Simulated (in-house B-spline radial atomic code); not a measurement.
# Ac⁴²⁺: binding energies from hole states

How tightly is each shell of Ac⁴²⁺ bound, and how much do the other electrons relax when one leaves?

Program: in-house B-spline radial atomic code version 1. Level of theory: Dirac-Hartree-Fock, average of configuration, Fermi nucleus, basis-set limit. These are calculated values, not measurements, unless marked.

### 1 The system

```
element       : actinium (Z = 89)
charge        : +42
electrons     : 47
configuration : [Kr] 4d10 4f1
Hamiltonian   : Dirac-Coulomb
nucleus       : Fermi, rms radius 5.670 fm
```

The outer shells:

[Kr] 4d10 4f1
```
[Kr] core
4d [↑↓][↑↓][↑↓][↑↓][↑↓]
4f [↑ ][  ][  ][  ][  ][  ][  ]
```

The boxes draw the filling by Hund's rule, which heavy ions in jj coupling don't follow; these runs average over all states of the configuration.

The run's settings:

```ini
Z = 89
electrons = 47.0
configuration = [Kr] 4d10 4f1
hamiltonian = dirac
method = hf
spin_polarised = False
nucleus = fermi
rms_radius = 5.669742287528599
mass_number = 227
atomic_mass = 227.027750594
speed_of_light = 137.035999084
```

This reference run was done before. Its total energy is -24684.628168 hartree, and its levels are (the highest eight at most):

```tsv
orbital	occupation	energy (eV)	<r> (bohr)
3d5/2	6	-5055.40	0.1447
4s1/2	2	-2913.66	0.3192
4p1/2	2	-2757.98	0.3158
4p3/2	4	-2527.86	0.3426
4d3/2	4	-2278.60	0.3329
4d5/2	6	-2232.68	0.3407
4f5/2	0.428571	-1955.31	0.3122
4f7/2	0.571429	-1942.39	0.3155
```

### 2 The 1s hole

The settings differ from step 1 so:

```diff
@@ -1,4 +1,4 @@
 Z = 89
-electrons = 47.0
-configuration = [Kr] 4d10 4f1
+electrons = 46.0
+configuration = 1s1 2s2 2p6 3s2 3p6 3d10 4s2 4p6 4d10 4f1
 hamiltonian = dirac
```

Main fields of the result record, rounded:

```text
{
  "status": "converged",
  "iterations": 8,
  "energy [hartree]": {"total": -20669.7095915, "kinetic": 24625.3380735, "nuclear": -50377.2092657, "coulomb": 5376.72800237, "exact_exchange": -294.566401739},
  "breit [hartree]": {"gaunt": 19.2938, "retardation": -2.557547, "frequency_dependence": -0.4715419},
  "qed [hartree]": {"self_energy": 18.40148, "uehling": -4.215664, "wichmann_kroll": 0.215688},
  "recoil [hartree]": 0.03203817,
  "total_with_corrections [hartree]": -20639.0113373,
  "orbitals [hartree, bohr; first row names the columns]": [
    ["name", "occ", "eps", "<r>"],
    ["1s1/2", 1.0, -4079.2246, 0.014305],
    ["2s1/2", 2.0, -819.65526, 0.058894],
    ["2p1/2", 2.0, -796.22698, 0.047725],
    ["2p3/2", 4.0, -671.80792, 0.057527],
    ["3s1/2", 2.0, -259.28786, 0.15187],
    ["3p1/2", 2.0, -247.59385, 0.14247],
    ["3p3/2", 4.0, -218.36591, 0.15945],
    ["3d3/2", 4.0, -198.41564, 0.13757],
    ["3d5/2", 6.0, -192.37394, 0.14266],
    ["4s1/2", 2.0, -110.83087, 0.31495],
    ["4p1/2", 2.0, -105.33636, 0.31063],
    ["4p3/2", 4.0, -96.461102, 0.33729],
    ["4d3/2", 4.0, -87.20363, 0.32708],
    ["4d5/2", 6.0, -85.410982, 0.33491],
    ["4f5/2", 0.42857, -75.025485, 0.30636],
    ["4f7/2", 0.57143, -74.516478, 0.3097]
  ],
  "sum_r [bohr^k]": {"-1": 566.103, "1": 9.316791, "2": 2.804893},
  "energy_minus_base [hartree]": 4014.91858,
  "energy_minus_base_with_corrections [hartree]": 3990.80062
}
```

Run time: 0.61 s. Hardware: 1 thread, shared host.

energy_minus_base is the energy less that of the reference run.

### 3 The 2s hole

The settings differ from step 2 so:

```diff
@@ -2,3 +2,3 @@
 electrons = 46.0
-configuration = 1s1 2s2 2p6 3s2 3p6 3d10 4s2 4p6 4d10 4f1
+configuration = 1s2 2s1 2p6 3s2 3p6 3d10 4s2 4p6 4d10 4f1
 hamiltonian = dirac
```

Results of the run:

```text
{
  "status": "converged",
  "iterations": 8,
  "energy [hartree]": {"total": -23883.9588845, "kinetic": 28732.0319029, "nuclear": -57804.0226583, "coulomb": 5526.06024443, "exact_exchange": -338.028373527},
  "breit [hartree]": {"gaunt": 34.59626, "retardation": -3.653862, "frequency_dependence": -0.885191},
  "qed [hartree]": {"self_energy": 27.62779, "uehling": -6.551677, "wichmann_kroll": 0.3362941},
  "recoil [hartree]": 0.03397726,
  "total_with_corrections [hartree]": -23832.4552937,
  "orbitals [hartree, bohr; first row names the columns]": [
    ["name", "occ", "eps", "<r>"],
    ["1s1/2", 2.0, -4035.2848, 0.014332],
    ["2s1/2", 1.0, -814.75215, 0.059399],
    ["2p1/2", 2.0, -786.41228, 0.048188],
    ["2p3/2", 4.0, -665.6701, 0.057919],
    ["3s1/2", 2.0, -258.01128, 0.1524],
    ["3p1/2", 2.0, -246.04056, 0.14329],
    ["3p3/2", 4.0, -217.44097, 0.16008],
    ["3d3/2", 4.0, -198.19547, 0.13789],
    ["3d5/2", 6.0, -192.23425, 0.14292],
    ["4s1/2", 2.0, -110.47199, 0.31588],
    ["4p1/2", 2.0, -104.89919, 0.31188],
    ["4p3/2", 4.0, -96.1924, 0.33822],
    ["4d3/2", 4.0, -87.133691, 0.32748],
    ["4d5/2", 6.0, -85.36483, 0.33521],
    ["4f5/2", 0.42857, -75.10147, 0.30607],
    ["4f7/2", 0.57143, -74.590686, 0.30941]
  ],
  "sum_r [bohr^k]": {"-1": 649.5867, "1": 9.294461, "2": 2.812277},
  "energy_minus_base [hartree]": 800.669283,
  "energy_minus_base_with_corrections [hartree]": 797.356662
}
```

Run time: 0.66 s. Hardware: 1 thread, shared host.

Radial density 4πr²n(r) and radial functions P(r) = rR(r):

```tsv
r (bohr)	4πr²n	2s1/2	4f7/2
0.00116	21.93	1.1563	0.0000
0.00167	34.98	1.4450	0.0000
0.00240	53.48	1.7569	0.0000
0.00346	77.52	2.0555	0.0000
0.00499	103.8	2.2561	0.0000
0.00718	124.5	2.2224	0.0001
0.0103	130.9	1.7775	0.0004
0.0149	123.2	0.7180	0.0016
0.0214	120.6	-0.9275	0.0058
0.0309	141.4	-2.8234	0.0203
0.0445	156.3	-4.0676	0.0657
0.0640	134.7	-3.8439	0.1905
0.0922	142.1	-2.3307	0.4819
0.133	155.4	-0.8075	1.0123
0.191	85.56	-0.1390	1.6474
0.275	80.08	-0.0078	1.9331
0.396	55.79	0.0020	1.4481
0.571	7.420	0.0007	0.5783
0.822	0.1182	0.0001	0.0936
1.18	0.0001141	0.0000	0.0042
```

Clear maxima of the radial density (full grid of the record): 0.010, 0.044, 0.11, 0.28 bohr.

X-ray form factor of the spherical density:

```tsv
sinθ/λ (1/Å)	f (electrons)
0	46.000
0.1	45.793
0.2	45.182
0.3	44.191
0.4	42.859
0.6	39.385
0.8	35.246
1	30.944
1.4	23.371
1.8	18.224
2.5	13.586
4	7.858
6	4.581
```

### 4 The 2p1/2 hole

In configurations, a minus sign after the shell means j = l − 1/2 and a plus sign j = l + 1/2; the count of electrons follows.

The settings differ from step 3 so:

```diff
@@ -2,3 +2,3 @@
 electrons = 46.0
-configuration = 1s2 2s1 2p6 3s2 3p6 3d10 4s2 4p6 4d10 4f1
+configuration = 1s2 2s2 2p-1 2p+4 3s2 3p6 3d10 4s2 4p6 4d10 4f1
 hamiltonian = dirac
```

Results of the run:

```text
{
  "status": "converged",
  "iterations": 8,
  "energy [hartree]": {"total": -23912.3068442, "kinetic": 28777.6197945, "nuclear": -57853.4220927, "coulomb": 5502.45124752, "exact_exchange": -338.955793551},
  "breit [hartree]": {"gaunt": 33.15075, "retardation": -3.48641, "frequency_dependence": -0.8634142},
  "qed [hartree]": {"self_energy": 29.25614, "uehling": -6.928908, "wichmann_kroll": 0.3540253},
  "recoil [hartree]": 0.03697363,
  "total_with_corrections [hartree]": -23860.7876886,
  "orbitals [hartree, bohr; first row names the columns]": [
    ["name", "occ", "eps", "<r>"],
    ["1s1/2", 2.0, -4039.9414, 0.014321],
    ["2s1/2", 2.0, -814.56088, 0.059194],
    ["2p1/2", 1.0, -789.8855, 0.048343],
    ["2p3/2", 4.0, -667.92982, 0.057821],
    ["3s1/2", 2.0, -258.43559, 0.15232],
    ["3p1/2", 2.0, -245.96556, 0.14313],
    ["3p3/2", 4.0, -217.7065, 0.15991],
    ["3d3/2", 4.0, -198.1313, 0.1379],
    ["3d5/2", 6.0, -192.38543, 0.14277],
    ["4s1/2", 2.0, -110.58331, 0.31562],
    ["4p1/2", 2.0, -104.8892, 0.31185],
    ["4p3/2", 4.0, -96.267627, 0.33797],
    ["4d3/2", 4.0, -87.118929, 0.32751],
    ["4d5/2", 6.0, -85.408592, 0.33501],
    ["4f5/2", 0.42857, -75.083585, 0.30614],
    ["4f7/2", 0.57143, -74.575199, 0.30946]
  ],
  "sum_r [bohr^k]": {"-1": 650.1485, "1": 9.300308, "2": 2.810861},
  "energy_minus_base [hartree]": 772.321324,
  "energy_minus_base_with_corrections [hartree]": 769.024267
}
```

Wall time 0.61 s (1 thread, shared host).

### 5 The 2p3/2 hole

The settings differ from step 4 so:

```diff
@@ -2,3 +2,3 @@
 electrons = 46.0
-configuration = 1s2 2s2 2p-1 2p+4 3s2 3p6 3d10 4s2 4p6 4d10 4f1
+configuration = 1s2 2s2 2p-2 2p+3 3s2 3p6 3d10 4s2 4p6 4d10 4f1
 hamiltonian = dirac
```

Results of the run:

```text
{
  "status": "converged",
  "iterations": 8,
  "energy [hartree]": {"total": -24031.6484264, "kinetic": 29222.8756407, "nuclear": -58438.3011778, "coulomb": 5525.60772982, "exact_exchange": -341.830619138},
  "breit [hartree]": {"gaunt": 34.39835, "retardation": -3.484594, "frequency_dependence": -0.6819973},
  "qed [hartree]": {"self_energy": 29.22433, "uehling": -6.985411, "wichmann_kroll": 0.3574253},
  "recoil [hartree]": 0.03622435,
  "total_with_corrections [hartree]": -23978.7841006,
  "orbitals [hartree, bohr; first row names the columns]": [
    ["name", "occ", "eps", "<r>"],
    ["1s1/2", 2.0, -4035.1183, 0.014327],
    ["2s1/2", 2.0, -813.34938, 0.059245],
    ["2p1/2", 2.0, -787.4534, 0.048187],
    ["2p3/2", 3.0, -666.92588, 0.058139],
    ["3s1/2", 2.0, -258.24724, 0.15242],
    ["3p1/2", 2.0, -246.10915, 0.14325],
    ["3p3/2", 4.0, -217.36671, 0.15993],
    ["3d3/2", 4.0, -198.26895, 0.13783],
    ["3d5/2", 6.0, -192.14872, 0.14298],
    ["4s1/2", 2.0, -110.53064, 0.31576],
    ["4p1/2", 2.0, -104.91763, 0.31183],
    ["4p3/2", 4.0, -96.175207, 0.33824],
    ["4d3/2", 4.0, -87.155632, 0.32739],
    ["4d5/2", 6.0, -85.345951, 0.33528],
    ["4f5/2", 0.42857, -75.101195, 0.30607],
    ["4f7/2", 0.57143, -74.588536, 0.30943]
  ],
  "sum_r [bohr^k]": {"-1": 656.7209, "1": 9.295593, "2": 2.812374},
  "energy_minus_base [hartree]": 652.979741,
  "energy_minus_base_with_corrections [hartree]": 651.027855
}
```

Wall time 0.64 s (1 thread, shared host).

### 6 The 3s hole

The settings differ from step 5 so:

```diff
@@ -2,3 +2,3 @@
 electrons = 46.0
-configuration = 1s2 2s2 2p-2 2p+3 3s2 3p6 3d10 4s2 4p6 4d10 4f1
+configuration = 1s2 2s2 2p6 3s1 3p6 3d10 4s2 4p6 4d10 4f1
 hamiltonian = dirac
```

Results of the run:

```text
{
  "status": "converged",
  "iterations": 8,
  "energy [hartree]": {"total": -24433.0230968, "kinetic": 29541.8298499, "nuclear": -59257.2436888, "coulomb": 5634.79711335, "exact_exchange": -352.406371226},
  "breit [hartree]": {"gaunt": 36.27821, "retardation": -3.808624, "frequency_dependence": -0.8621883},
  "qed [hartree]": {"self_energy": 28.96474, "uehling": -6.873601, "wichmann_kroll": 0.3521012},
  "recoil [hartree]": 0.03500482,
  "total_with_corrections [hartree]": -24378.9374542,
  "orbitals [hartree, bohr; first row names the columns]": [
    ["name", "occ", "eps", "<r>"],
    ["1s1/2", 2.0, -4024.862, 0.014332],
    ["2s1/2", 2.0, -807.88071, 0.059445],
    ["2p1/2", 2.0, -780.15658, 0.04837],
    ["2p3/2", 4.0, -660.43468, 0.058136],
    ["3s1/2", 1.0, -257.06383, 0.15348],
    ["3p1/2", 2.0, -243.96138, 0.14408],
    ["3p3/2", 4.0, -215.7172, 0.16098],
    ["3d3/2", 4.0, -196.49236, 0.13893],
    ["3d5/2", 6.0, -190.69588, 0.14394],
    ["4s1/2", 2.0, -110.1094, 0.3165],
    ["4p1/2", 2.0, -104.5143, 0.31301],
    ["4p3/2", 4.0, -95.858872, 0.33934],
    ["4d3/2", 4.0, -86.806846, 0.32882],
    ["4d5/2", 6.0, -85.068528, 0.33648],
    ["4f5/2", 0.42857, -75.061077, 0.30673],
    ["4f7/2", 0.57143, -74.557892, 0.31003]
  ],
  "sum_r [bohr^k]": {"-1": 665.9205, "1": 9.240878, "2": 2.812235},
  "energy_minus_base [hartree]": 251.605071,
  "energy_minus_base_with_corrections [hartree]": 250.874501
}
```

It took 0.61 s on 1 thread, shared host.

### 7 The 3p1/2 hole

The settings differ from step 6 so:

```diff
@@ -2,3 +2,3 @@
 electrons = 46.0
-configuration = 1s2 2s2 2p6 3s1 3p6 3d10 4s2 4p6 4d10 4f1
+configuration = 1s2 2s2 2p6 3s2 3p-1 3p+4 3d10 4s2 4p6 4d10 4f1
 hamiltonian = dirac
```

Results of the run:

```text
{
  "status": "converged",
  "iterations": 8,
  "energy [hartree]": {"total": -24445.6825636, "kinetic": 29560.5813423, "nuclear": -59279.9195208, "coulomb": 5626.59311618, "exact_exchange": -352.937501323},
  "breit [hartree]": {"gaunt": 35.991, "retardation": -3.778187, "frequency_dependence": -0.8663061},
  "qed [hartree]": {"self_energy": 29.34162, "uehling": -6.961298, "wichmann_kroll": 0.3561684},
  "recoil [hartree]": 0.0357044,
  "total_with_corrections [hartree]": -24391.5638645,
  "orbitals [hartree, bohr; first row names the columns]": [
    ["name", "occ", "eps", "<r>"],
    ["1s1/2", 2.0, -4025.7649, 0.01433],
    ["2s1/2", 2.0, -808.5231, 0.059387],
    ["2p1/2", 2.0, -780.29107, 0.048409],
    ["2p3/2", 4.0, -660.90616, 0.058121],
    ["3s1/2", 2.0, -256.57716, 0.15307],
    ["3p1/2", 1.0, -244.7479, 0.14451],
    ["3p3/2", 4.0, -216.18576, 0.16085],
    ["3d3/2", 4.0, -196.32798, 0.13886],
    ["3d5/2", 6.0, -190.94411, 0.14386],
    ["4s1/2", 2.0, -110.21887, 0.3166],
    ["4p1/2", 2.0, -104.4396, 0.31273],
    ["4p3/2", 4.0, -95.908673, 0.3392],
    ["4d3/2", 4.0, -86.820346, 0.32875],
    ["4d5/2", 6.0, -85.101672, 0.33634],
    ["4f5/2", 0.42857, -75.034931, 0.30684],
    ["4f7/2", 0.57143, -74.587581, 0.30982]
  ],
  "sum_r [bohr^k]": {"-1": 666.1769, "1": 9.246421, "2": 2.812874},
  "energy_minus_base [hartree]": 238.945604,
  "energy_minus_base_with_corrections [hartree]": 238.248091
}
```

Run time: 0.6 s. Hardware: 1 thread, shared host.

### 8 The 3p3/2 hole

The settings differ from step 7 so:

```diff
@@ -2,3 +2,3 @@
 electrons = 46.0
-configuration = 1s2 2s2 2p6 3s2 3p-1 3p+4 3d10 4s2 4p6 4d10 4f1
+configuration = 1s2 2s2 2p6 3s2 3p-2 3p+3 3d10 4s2 4p6 4d10 4f1
 hamiltonian = dirac
```

Results of the run:

```text
{
  "status": "converged",
  "iterations": 8,
  "energy [hartree]": {"total": -24473.6074693, "kinetic": 29665.4100573, "nuclear": -59424.7689649, "coulomb": 5639.98519079, "exact_exchange": -354.233752477},
  "breit [hartree]": {"gaunt": 36.25234, "retardation": -3.777011, "frequency_dependence": -0.8167699},
  "qed [hartree]": {"self_energy": 29.33963, "uehling": -6.976542, "wichmann_kroll": 0.3570736},
  "recoil [hartree]": 0.03549956,
  "total_with_corrections [hartree]": -24419.1932482,
  "orbitals [hartree, bohr; first row names the columns]": [
    ["name", "occ", "eps", "<r>"],
    ["1s1/2", 2.0, -4024.5504, 0.014331],
    ["2s1/2", 2.0, -807.91967, 0.059403],
    ["2p1/2", 2.0, -780.03367, 0.048368],
    ["2p3/2", 4.0, -660.15328, 0.058185],
    ["3s1/2", 2.0, -256.32833, 0.15311],
    ["3p1/2", 2.0, -244.17905, 0.1441],
    ["3p3/2", 3.0, -216.03818, 0.16151],
    ["3d3/2", 4.0, -196.42276, 0.13899],
    ["3d5/2", 6.0, -190.45575, 0.14396],
    ["4s1/2", 2.0, -110.16614, 0.31676],
    ["4p1/2", 2.0, -104.50468, 0.31305],
    ["4p3/2", 4.0, -95.808849, 0.33899],
    ["4d3/2", 4.0, -86.785732, 0.32891],
    ["4d5/2", 6.0, -85.03648, 0.33664],
    ["4f5/2", 0.42857, -75.047936, 0.30683],
    ["4f7/2", 0.57143, -74.512061, 0.31029]
  ],
  "sum_r [bohr^k]": {"-1": 667.8046, "1": 9.23548, "2": 2.810723},
  "energy_minus_base [hartree]": 211.020699,
  "energy_minus_base_with_corrections [hartree]": 210.618707
}
```

Run time: 0.61 s. Hardware: 1 thread, shared host.

### 9 The 3d3/2 hole

The settings differ from step 8 so:

```diff
@@ -2,3 +2,3 @@
 electrons = 46.0
-configuration = 1s2 2s2 2p6 3s2 3p-2 3p+3 3d10 4s2 4p6 4d10 4f1
+configuration = 1s2 2s2 2p6 3s2 3p6 3d-3 3d+6 4s2 4p6 4d10 4f1
 hamiltonian = dirac
```

Results of the run:

```text
{
  "status": "converged",
  "iterations": 8,
  "energy [hartree]": {"total": -24493.586462, "kinetic": 29688.2543869, "nuclear": -59454.1188695, "coulomb": 5627.13839252, "exact_exchange": -354.860371994},
  "breit [hartree]": {"gaunt": 36.39026, "retardation": -3.81866, "frequency_dependence": -0.8569305},
  "qed [hartree]": {"self_energy": 29.40897, "uehling": -6.977104, "wichmann_kroll": 0.3571408},
  "recoil [hartree]": 0.03552147,
  "total_with_corrections [hartree]": -24439.0472611,
  "orbitals [hartree, bohr; first row names the columns]": [
    ["name", "occ", "eps", "<r>"],
    ["1s1/2", 2.0, -4024.4746, 0.014332],
    ["2s1/2", 2.0, -808.54599, 0.059405],
    ["2p1/2", 2.0, -780.33607, 0.048363],
    ["2p3/2", 4.0, -660.9323, 0.058141],
    ["3s1/2", 2.0, -256.98856, 0.15299],
    ["3p1/2", 2.0, -244.20569, 0.14404],
    ["3p3/2", 4.0, -216.30978, 0.1608],
    ["3d3/2", 3.0, -196.84542, 0.13957],
    ["3d5/2", 6.0, -191.11809, 0.14377],
    ["4s1/2", 2.0, -110.24906, 0.31655],
    ["4p1/2", 2.0, -104.54324, 0.31291],
    ["4p3/2", 4.0, -95.921715, 0.33917],
    ["4d3/2", 4.0, -86.792021, 0.32815],
    ["4d5/2", 6.0, -85.13078, 0.33623],
    ["4f5/2", 0.42857, -74.998251, 0.307],
    ["4f7/2", 0.57143, -74.597699, 0.30972]
  ],
  "sum_r [bohr^k]": {"-1": 668.1344, "1": 9.249498, "2": 2.813378},
  "energy_minus_base [hartree]": 191.041706,
  "energy_minus_base_with_corrections [hartree]": 190.764694
}
```

It took 0.61 s on 1 thread, shared host.

### 10 What the holes cost

| hole | ΔSCF (eV) | with Breit, QED, recoil (eV) | −ε of the parent (eV) | −ε less ΔSCF (eV) |
| --- | --- | --- | --- | --- |
| 1s | 109251.5 | 108595.2 | 109325.3 | 73.79 |
| 2s | 21787.3 | 21697.2 | 21820.9 | 33.53 |
| 2p1/2 | 21015.9 | 20926.2 | 21054.9 | 39.01 |
| 2p3/2 | 17768.5 | 17715.4 | 17802.2 | 33.67 |
| 3s | 6846.52 | 6826.64 | 6857.40 | 10.88 |
| 3p1/2 | 6502.04 | 6483.06 | 6514.08 | 12.04 |
| 3p3/2 | 5742.17 | 5731.23 | 5752.27 | 10.11 |
| 3d3/2 | 5198.51 | 5190.97 | 5211.17 | 12.66 |

What this shows: Every ΔSCF value lies below −ε, since the other electrons relax into the hole: by 73.8 eV for 1s and 12.66 eV for 3d3/2. The difference of the 1s and 2p3/2 holes gives a Kα1 line at 90879.8 eV for this charge state (with Breit, QED and recoil). The spin-orbit splitting of the 2p hole is 3210.85 eV with those corrections. Values are for the free ion, measured from the vacuum level.
